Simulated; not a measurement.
# AlSi2H5O (SMILES [SiH3][Al]1[O][SiH2]1): CCSD/6-31G(d) (spherical functions)

Aim: the vertical singlet–triplet gap of AlSi2H5O at CCSD/6-31G* (spherical functions), from 2 runs. 

The results are computed with an electronic-structure code.

83 further runs of the same task are left out: 1 that didn't finish, 82 set aside as unsound or not needed.

### 1 The system as given

AlSi2H5O: 9 atoms, total charge 0, spin state singlet. SMILES: `[SiH3][Al]1[O][SiH2]1`. Geometry: relaxed at PBE0-D4/def2-TZVP.

Bond lengths: Si1–Al2 2.450 Å, Al2–O3 1.745 Å, Al2–Si4 2.280 Å, O3–Si4 1.688 Å, Si1–H5 1.488 Å, Si1–H6 1.489 Å, Si1–H7 1.487 Å, Si4–H8 1.490 Å, Si4–H9 1.490 Å. Some angles: Si1–Al2–O3 129.7°, Si1–Al2–Si4 177.0°, O3–Al2–Si4 47.3°, Al2–O3–Si4 83.2°, Al2–Si4–O3 49.5°, Al2–Si1–H5 109.6°, Al2–Si1–H6 109.4°, Al2–Si1–H7 111.5°, Al2–Si4–H8 126.2°, Al2–Si4–H9 126.3°.

### 2 A single-point energy at CCSD/6-31G(d) (spherical functions)

The input, molecule.yaml:

```yaml
crystal:
  periodic: [false, false, false]
  atoms:
    - {symbol: Si, position_ang: [-0.652900, 1.717100, -1.334700]}
    - {symbol: Al, position_ang: [-0.124900, -0.148900, 0.162800]}
    - {symbol: O, position_ang: [1.392700, -0.965300, 0.434300]}
    - {symbol: Si, position_ang: [0.478600, -1.877700, 1.520900]}
    - {symbol: H, position_ang: [-1.763800, 1.326700, -2.244900]}
    - {symbol: H, position_ang: [-1.100100, 2.886400, -0.529300]}
    - {symbol: H, position_ang: [0.526500, 2.112800, -2.150200]}
    - {symbol: H, position_ang: [0.403300, -3.327600, 1.187000]}
    - {symbol: H, position_ang: [0.929000, -1.770000, 2.936900]}
basis:
  gaussian:
    orbitals: 6-31G_st_-spherical.json
correlation:
  method: ccsd
  frozen_orbitals: {Al: 5, H: 0, O: 1, Si: 5}
accuracy: high
scf:
  omitted_lower_state_checks: [cluster_reference, increment]
```

The basis set 6-31G* is read from a file made from the Basis Set Exchange's data (not shown).

Launch:

```sh
$ dft run molecule.yaml --threads 1 --pin off --max-ram 3480MiB --events-out events.jsonl --progress --plain --runs-dir runs
```

The program printed, shortened:

```text
Warning: RAYON_NUM_THREADS=1 ignored (pool sized by the plan → 1); use --threads N
Functional definition: HF
  name "HF"
[...]
1704 factors; integrals over basis functions are off by at most 7.2e-9 eV
[...]
mean field -24422.71653979 eV, -897.5182785253 hartree, gradient 1.9e-8 eV, S^2 0.000000; 0 other end points of the search recorded, 0 dependent functions left out
16 core orbitals not correlated: weight in the atoms' cores, before any rotation towards them, 1.000 or more for the frozen orbitals, at most 0.000 for the correlated occupied ones
reference -24422.71653979 eV, -897.5182785253 hartree; 11, 11 occupied and 51, 51 virtual orbitals, 1704 factors
second order -10.60436537 eV of doubles, -0.00000000 eV of singles
cycle   1  -11.18805882 eV  change   -5.8e-1 eV  update   1.2e-1
[...]
cycle  23  -11.78330751 eV  change   6.6e-10 eV  update   1.3e-9
Total energy: -24434.49984730 eV, -897.9513070894 hartree
Checks for a lower state left out: cluster_reference, increment
```

It took 8.1 s on 1 thread of Arm Neoverse V1, shared host; peak memory 0.31 GiB.

### 3 The triplet, same level

The input, run.yaml:

```yaml
crystal:
  periodic: [false, false, false]
  atoms:
    - {symbol: Si, position_ang: [-0.652900, 1.717100, -1.334700]}
    - {symbol: Al, position_ang: [-0.124900, -0.148900, 0.162800]}
    - {symbol: O, position_ang: [1.392700, -0.965300, 0.434300]}
    - {symbol: Si, position_ang: [0.478600, -1.877700, 1.520900]}
    - {symbol: H, position_ang: [-1.763800, 1.326700, -2.244900]}
    - {symbol: H, position_ang: [-1.100100, 2.886400, -0.529300]}
    - {symbol: H, position_ang: [0.526500, 2.112800, -2.150200]}
    - {symbol: H, position_ang: [0.403300, -3.327600, 1.187000]}
    - {symbol: H, position_ang: [0.929000, -1.770000, 2.936900]}
basis:
  gaussian: {orbitals: 6-31G_st_-spherical.json}
magnetization: {spin_polarized: true, initial_magnetization: 2}
correlation: {method: ccsd, frozen_orbitals: {Al: 5, H: 0, O: 1, Si: 5}}
accuracy: high
scf: {omitted_lower_state_checks: [cluster_reference, increment]}
```

The basis set 6-31G* is read from a file made from the Basis Set Exchange's data (not shown).

Launch:

```sh
$ dft run run.yaml --threads 1 --pin off --max-ram 3480MiB --events-out events.jsonl --progress --plain --runs-dir runs
```

The program printed, shortened:

```text
Warning: RAYON_NUM_THREADS=1 ignored (pool sized by the plan → 1); use --threads N
[... 2 set-up lines as earlier in the session ...]
[...]
1704 factors; integrals over basis functions are off by at most 7.2e-9 eV
[...]
mean field -24420.23118798 eV, -897.4269435309 hartree, gradient 2.5e-8 eV, S^2 2.017776; 8 other end points of the search recorded, 0 dependent functions left out
16 core orbitals not correlated: weight in the atoms' cores, before any rotation towards them, 1.000 or more for the frozen orbitals, at most 0.000 for the correlated occupied ones
reference -24420.23118798 eV, -897.4269435309 hartree; 12, 10 occupied and 50, 52 virtual orbitals, 1704 factors
second order -10.22395875 eV of doubles, -0.00000000 eV of singles
cycle   1  -10.80528695 eV  change   -5.8e-1 eV  update   1.2e-1
[...]
cycle  35  -11.44824413 eV  change   -2.1e-9 eV  update   2.7e-9
Total energy: -24431.67943211 eV, -897.8476587430 hartree
Checks for a lower state left out: cluster_reference, increment
```

Wall time 52 s (1 thread of Arm Neoverse V1, shared host); peak memory 0.54 GiB.

### 4 Outcome

At CCSD/6-31G* (spherical functions), 16 core orbitals frozen:

| quantity | value |
| --- | --- |
| singlet: total energy | -897.95131 Eh |
| singlet: correlation energy (16 core orbitals frozen) | -433.0 mEh |
| singlet: T1 diagnostic | 0.018 |
| triplet: total energy | -897.84766 Eh |
| triplet: correlation energy (16 core orbitals frozen) | -420.7 mEh |
| triplet: ⟨S²⟩ of the reference determinant | 2.018 |
| triplet: T1 diagnostic | 0.045 |
| vertical energy of the triplet above the singlet | 2.820 eV |

What this shows: At this shape the triplet lies 2.82 eV (272 kJ/mol) above the singlet.
